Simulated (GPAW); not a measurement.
# MoSe (Pm-3m) in GPAW: further runs

The runs below take MoSe through band structure, Fermi surface, with LDA, vdW-DF2.

Everything below comes from runs of GPAW 26.7.0. Logs are shortened: lines on timing, memory, paths and dates and some standing lists are left out, and cuts for length are marked. The log counts tension as positive stress, the text compression.

### Step 1. Starting point

The structure is cubic, space group Pm-3m (No. 221). Conventional cell: a = 3.500 Å, b = 3.500 Å, c = 3.500 Å, α = 90.00°, β = 90.00°, γ = 90.00°. Mo (site symmetry m-3m) is surrounded by 8 Se at 3.03 Å. Around Se (site symmetry m-3m) lie 8 Mo at 3.03 Å.

The cell was built by a generator and needn't be a form met in nature.

### Step 2. Band structure, LDA

run.py reads:

```python
from ase.dft.bandgap import bandgap
from ase.io import read, write
from ase.units import GPa
from gpaw import GPAW, PW

atoms = read('POSCAR')

calc = GPAW(mode=PW(1600),
            xc='LDA',
            kpts={'size': (8, 8, 8), 'gamma': True},
            occupations={'name': 'fermi-dirac', 'width': 0.05},
            setups='hgh',
            nbands=-10,
            convergence={'density': 1e-05, 'energy': 1e-05},
            maxiter=150,
            txt='gpaw.txt')
atoms.calc = calc
energy = atoms.get_potential_energy()
forces = atoms.get_forces()
stress = atoms.get_stress()
calc.write('gs.gpw')
write('result.traj', atoms)
print(f'Energy: {energy:.6f} eV')
print('Forces (eV/A):')
print(forces.round(4))
print('Stress (GPa):', (stress / GPa).round(3))
print('Fermi level:', round(calc.get_fermi_level(), 4), 'eV')
print(f'Gap: {bandgap(calc)[0]:.4f} eV, direct: {bandgap(calc, direct=True)[0]:.4f} eV')

path = atoms.cell.bandpath('GXMGRX,MR', npoints=80, eps=1e-4)
bs_calc = calc.fixed_density(kpts=path, symmetry='off', nbands=-20,
                             convergence={'bands': 'CBM+6.0', 'eigenstates': 1e-6}, txt='bands.txt')
bs = bs_calc.band_structure()
bs.write('bs.json')
print(f'Gap on the path: {bandgap(bs_calc)[0]:.4f} eV')
```

POSCAR reads:

```
MoSe
1.0
    3.5002295900      0.0000000000      0.0000000000
    0.0000000000      3.5002295900      0.0000000000
    0.0000000000      0.0000000000      3.5002295900
Mo Se
1 1
Direct
    0.0000000000      0.0000000000      0.0000000000
    0.5000000000      0.5000000000      0.5000000000
```

Potentials or basis: HGH pseudopotentials, pw.

Launch:

```bash
$ OMP_NUM_THREADS=1 python run.py
```

gpaw.txt:

```text
__  _  _
 | _ |_)|_||  |
 |__||  | ||/\| - 26.7.0

Input parameters:
  mode=PW(ecut=1600.0),
  convergence={'density': 1e-05, 'energy': 1e-05},
  kpts=MonkhorstPack(size=(8, 8, 8), gamma=True),
  maxiter=150,
  nbands=-10,
  occupations=Occupations(name='fermi-dirac', width=0.05),
  setups={'default': 'hgh'},
  xc=XC(name='LDA')

Diagonalizing LCAO Hamiltonian
Converting LCAO to pw mode
   .--------.
  /|        |
 * |        |
 | |   Se   |
 | .--------.
 |/        /
 Mo-------*

Atoms  # Å, Bohr magnetons
|   | symbol |        x |        y |        z |    initial magnetic moments |
|---|--------|----------|----------|----------|-----------------------------|
| 0 |     Mo | 0.000000 | 0.000000 | 0.000000 | ( 0.0000,  0.0000,  0.0000) |
| 1 |     Se | 1.750115 | 1.750115 | 1.750115 | ( 0.0000,  0.0000,  0.0000) |

Unit cell  # Å
| periodic |        x |        y |        z |  lengths |    angles |
|----------|----------|----------|----------|----------|-----------|
|      yes | 3.500230 | 0.000000 | 0.000000 | 3.500230 | 90.000000 |
|      yes | 0.000000 | 3.500230 | 0.000000 | 3.500230 | 90.000000 |
|      yes | 0.000000 | 0.000000 | 3.500230 | 3.500230 | 90.000000 |

Number of symmetries: 48
Symmetry operations  # r_c * U_cc + t_c -> r_c
|    | kind |            matrix            |
|----|------|------------------------------|
|  0 |  E   |  1, 0, 0,  0, 1, 0,  0, 0, 1 |
|  1 |  σ   |  1, 0, 0,  0, 1, 0,  0, 0,-1 |
|  2 |  σ   |  1, 0, 0,  0, 0, 1,  0, 1, 0 |
|  3 |  C4  |  1, 0, 0,  0, 0, 1,  0,-1, 0 |
|  4 |  C4  |  1, 0, 0,  0, 0,-1,  0, 1, 0 |
|  5 |  σ   |  1, 0, 0,  0, 0,-1,  0,-1, 0 |
|  6 |  σ   |  1, 0, 0,  0,-1, 0,  0, 0, 1 |
|  7 |  C2  |  1, 0, 0,  0,-1, 0,  0, 0,-1 |
|  8 |  σ   |  0, 1, 0,  1, 0, 0,  0, 0, 1 |
|  9 |  C2  |  0, 1, 0,  1, 0, 0,  0, 0,-1 |
| 10 |  C3  |  0, 1, 0,  0, 0, 1,  1, 0, 0 |
| 11 |  S6  |  0, 1, 0,  0, 0, 1, -1, 0, 0 |
| 12 |  S6  |  0, 1, 0,  0, 0,-1,  1, 0, 0 |
| 13 |  C3  |  0, 1, 0,  0, 0,-1, -1, 0, 0 |
| 14 |  C4  |  0, 1, 0, -1, 0, 0,  0, 0, 1 |
| 15 |  S4  |  0, 1, 0, -1, 0, 0,  0, 0,-1 |
| 16 |  C3  |  0, 0, 1,  1, 0, 0,  0, 1, 0 |
| 17 |  S6  |  0, 0, 1,  1, 0, 0,  0,-1, 0 |
| 18 |  σ   |  0, 0, 1,  0, 1, 0,  1, 0, 0 |
| 19 |  C4  |  0, 0, 1,  0, 1, 0, -1, 0, 0 |
| 20 |  C2  |  0, 0, 1,  0,-1, 0,  1, 0, 0 |
| 21 |  S4  |  0, 0, 1,  0,-1, 0, -1, 0, 0 |
| 22 |  S6  |  0, 0, 1, -1, 0, 0,  0, 1, 0 |
| 23 |  C3  |  0, 0, 1, -1, 0, 0,  0,-1, 0 |
| 24 |  S6  |  0, 0,-1,  1, 0, 0,  0, 1, 0 |
| 25 |  C3  |  0, 0,-1,  1, 0, 0,  0,-1, 0 |
| 26 |  C4  |  0, 0,-1,  0, 1, 0,  1, 0, 0 |
| 27 |  σ   |  0, 0,-1,  0, 1, 0, -1, 0, 0 |
| 28 |  S4  |  0, 0,-1,  0,-1, 0,  1, 0, 0 |
| 29 |  C2  |  0, 0,-1,  0,-1, 0, -1, 0, 0 |
| 30 |  C3  |  0, 0,-1, -1, 0, 0,  0, 1, 0 |
| 31 |  S6  |  0, 0,-1, -1, 0, 0,  0,-1, 0 |
| 32 |  C4  |  0,-1, 0,  1, 0, 0,  0, 0, 1 |
| 33 |  S4  |  0,-1, 0,  1, 0, 0,  0, 0,-1 |
| 34 |  S6  |  0,-1, 0,  0, 0, 1,  1, 0, 0 |
| 35 |  C3  |  0,-1, 0,  0, 0, 1, -1, 0, 0 |
| 36 |  C3  |  0,-1, 0,  0, 0,-1,  1, 0, 0 |
| 37 |  S6  |  0,-1, 0,  0, 0,-1, -1, 0, 0 |
| 38 |  σ   |  0,-1, 0, -1, 0, 0,  0, 0, 1 |
| 39 |  C2  |  0,-1, 0, -1, 0, 0,  0, 0,-1 |
| 40 |  σ   | -1, 0, 0,  0, 1, 0,  0, 0, 1 |
| 41 |  C2  | -1, 0, 0,  0, 1, 0,  0, 0,-1 |
| 42 |  C2  | -1, 0, 0,  0, 0, 1,  0, 1, 0 |
| 43 |  S4  | -1, 0, 0,  0, 0, 1,  0,-1, 0 |
| 44 |  S4  | -1, 0, 0,  0, 0,-1,  0, 1, 0 |
| 45 |  C2  | -1, 0, 0,  0, 0,-1,  0,-1, 0 |
| 46 |  C2  | -1, 0, 0,  0,-1, 0,  0, 0, 1 |
| 47 |  i   | -1, 0, 0,  0,-1, 0,  0, 0,-1 |

BZ-sampling:
  Number of BZ points: 512
  Number of IBZ points: 35

  Monkhorst-Pack size: [8, 8, 8]
  Monkhorst-Pack shift: [0.0625, 0.0625, 0.0625]

K-points  # in reciprocal-cell coordinates
|     |                                coordinates |     weight |
|-----|--------------------------------------------|------------|
|   0 | (  0.00000000,   0.00000000,   0.00000000) | 0.00195312 |
|   1 | (  0.12500000,   0.00000000,   0.00000000) | 0.01171875 |
|   2 | (  0.12500000,   0.12500000,   0.00000000) | 0.02343750 |
|   3 | (  0.12500000,   0.12500000,   0.12500000) | 0.01562500 |
|   4 | (  0.25000000,   0.00000000,   0.00000000) | 0.01171875 |
|   5 | (  0.25000000,   0.12500000,   0.00000000) | 0.04687500 |
|   6 | (  0.25000000,   0.12500000,   0.12500000) | 0.04687500 |
|   7 | (  0.25000000,   0.25000000,   0.00000000) | 0.02343750 |
|   8 | (  0.25000000,   0.25000000,   0.12500000) | 0.04687500 |
|   9 | (  0.25000000,   0.25000000,   0.25000000) | 0.01562500 |
| ... |                                            |            |
|  34 | (  0.50000000,   0.50000000,   0.50000000) | 0.00195312 |

Plane wave coefficients: 6302
Cutoff: 1600.0 eV

Spin-components: 1 (collinear spins)
Bands:           16
Projectors:      12
Spin-degeneracy: 2
Datatype:        complex128

Parallelization:
  kpt:    1
  domain: 1
  band:   1

Density:
  Valence electrons: 12.0
  Components: 1
  Grid points: [35 35 35]
  Charge: 0.0  # |e|

Potential:
  Grid points: [35 35 35]

species:
  HGH setup for Mo
      Valence Z=6, rloc=0.69900
      Local part coeffs: 7.99587
      Projectors:
          l=0, rc=0.67813
          l=1, rc=0.80077
          l=2, rc=0.45338
      Diagonal coefficients of nonlocal parts:
          l=0:  1.28961,  0.99811
          l=1:  0.30141,  0.74162
          l=2: -2.80971, -6.82095

    LCAO basis set for Mo:
      Name: atompaw.sz
      This basis set was not loaded from a file
      Number of radial functions: 2
      Number of spherical harmonics: 6
        l=0, rc=8.9500 Bohr: 1s e=-0.155 f=1.000
        l=2, rc=8.9500 Bohr: 1d e=-0.140 f=5.000
      Number of RI-basis functions 0

  HGH setup for Se
      Valence Z=6, rloc=0.51000
      Local part coeffs: zeros
      Projectors:
          l=0, rc=0.43253
          l=1, rc=0.47247
          l=2, rc=0.61342
      Diagonal coefficients of nonlocal parts:
          l=0:  5.14513,  2.05201, -1.36920
          l=1:  2.85881, -0.59067
          l=2:  0.43483

    LCAO basis set for Se:
      Name: atompaw.sz
      This basis set was not loaded from a file
      Number of radial functions: 2
      Number of spherical harmonics: 4
        l=0, rc=8.9500 Bohr: 1s e=-0.642 f=2.000
        l=1, rc=8.9500 Bohr: 1p e=-0.244 f=4.000
      Number of RI-basis functions 0

Reference energy: 0.000000  # eV

eigensolver:
  PPCG
  Converge bands: occupied
  niter=2

density mixing:
  MSR1-Mixer
  Pratt-step length: 0.05
  Maximum mixing coefficient: 0.75
  Old densities: 10
  SVD Regularization: 0.005
  Good broyden scale: 1.0
  Trust region scale: 1.0
  Backstep threshold: 4.0
  History deletion threshold: 6.0
  Fourier metric: weight=20.0, sigma=0.015

occupation numbers:
  Fermi-Dirac:
    width: 0.0500  # eV

poisson solver:
  ecut: 12800.0  # eV

xc functional:
  name: None

convergence criteria:
- Maximum integral of absolute [dens]ity change: 1e-05 electrons / valence electron
- Maximum [total energy] change in last 3 cyles: 1e-05 eV / valence electron
- Maximum integral of absolute [eigenst]ate change: 4e-08 eV^2 / valence electron
maximum number of iterations: 150

SCF iterations
|iter     | |      energy | eigst |  dens |
|---------|-|-------------|-------|-------|
|iter:   1| | -476.459438 | +0.29 |       |
|iter:   2| | -476.316875 | -1.33 | -0.87 |
|iter:   3| | -475.832097 | -1.51 | -0.92 |
|iter:   4| | -475.804212 | -2.80 | -1.57 |
|iter:   5| | -475.802920 | -3.81 | -1.89 |
|iter:   6| | -475.802983 | -4.87 | -2.40 |
|iter:   7| | -475.802984c| -7.04 | -3.42 |
|iter:   8| | -475.802984c| -7.68c| -3.77 |
|iter:   9| | -475.802984c| -8.95c| -5.12c|

Converged in 9 steps
Energy contributions relative to reference atoms: (reference = 0.000000)

Energy contributions:
  Kinetic:         153.383119
  Coulomb:        -620.919638
  Zero:            100.185558
  External:          0.000000
  Xc:             -108.437658
  Entropy:          -0.028729
  Spinorbit:         0.000000
  ----------------------------
  Free energy:    -475.817348
  Extrapolated:   -475.802984

dipole moment: (-10.500689, -10.500689, -10.500689)  # |e|*Ang

Fermi level: 6.082
Eigenvalues  # (at kpt = [0.000, 0.000, 0.000])
| band index |      eig [eV] | occ [0-2] |
|------------|---------------|-----------|
|          0 |        -8.362 |     2.000 |
|          1 |         3.936 |     2.000 |
|          2 |         3.936 |     2.000 |
|          3 |         4.497 |     2.000 |
|          4 |         4.497 |     2.000 |
|          5 |         4.497 |     2.000 |
|          6 |         6.500 |     0.000 |
|          7 |         6.500 |     0.000 |
|          8 |         6.500 |     0.000 |
|          9 |         6.661 |     0.000 |
|         10 |        14.742 |     0.000 |
|         11 |        14.742 |     0.000 |
|         12 |        19.538 |     0.000 |
|         13 |        19.538 |     0.000 |
|        ... |               |           |
|         15 |        22.295 |     0.000 |

No gap
No difference between direct/indirect transitions

Forces  # eV/Ang
|       x |       y |       z |
|---------|---------|---------|
| 0.00000 | 0.00000 | 0.00000 |  # Mo   0
| 0.00000 | 0.00000 | 0.00000 |  # Se   1

Stress tensor  # eV/Ang^3
|        x |        y |        z |
|----------|----------|----------|
| 0.190735 | 0.000000 | 0.000000 |
| 0.000000 | 0.190735 | 0.000000 |
| 0.000000 | 0.000000 | 0.190735 |

# Writing to gs.gpw (mode='')
```

It took 91 s on 1 thread of Intel Xeon 6975P-C (Granite Rapids), shared host; peak memory 0.65 GiB.

Results:

```yaml
Free_energy: -475.8173 eV
Pressure: -30.6 GPa
Band_gap_along_the_path: none (metal or under the smearing width)
```

Levels at the corners of the path, in eV from the Fermi level:
```csv
point,band 2,band 3,band 4,band 5,band 6,band 7,band 8,band 9,band 10,band 11
Γ,-2.15,-2.15,-1.59,-1.59,-1.59,0.42,0.42,0.42,0.58,8.66
X,-6.51,-2.65,-2.65,-1.63,0.59,1.09,2.52,2.52,3.95,6.46
M,-4.69,-4.69,-2.09,-0.50,-0.49,-0.49,-0.29,1.30,3.26,8.66
Γ,-2.15,-2.15,-1.59,-1.59,-1.59,0.42,0.42,0.42,0.58,8.66
R,-5.27,-5.27,-5.27,1.36,1.36,2.76,2.76,2.76,2.83,2.83
X,-6.51,-2.65,-2.65,-1.63,0.59,1.09,2.52,2.52,3.95,6.46
M,-4.69,-4.69,-2.09,-0.50,-0.49,-0.49,-0.29,1.30,3.26,8.66
R,-5.27,-5.27,-5.27,1.36,1.36,2.76,2.76,2.76,2.83,2.83
```

Caveat: the pressure on the cell as given is tens of GPa; HGH potentials are hard and often keep d shells in the core, so these values are rough.

(Part 1 of 2 ends here.)
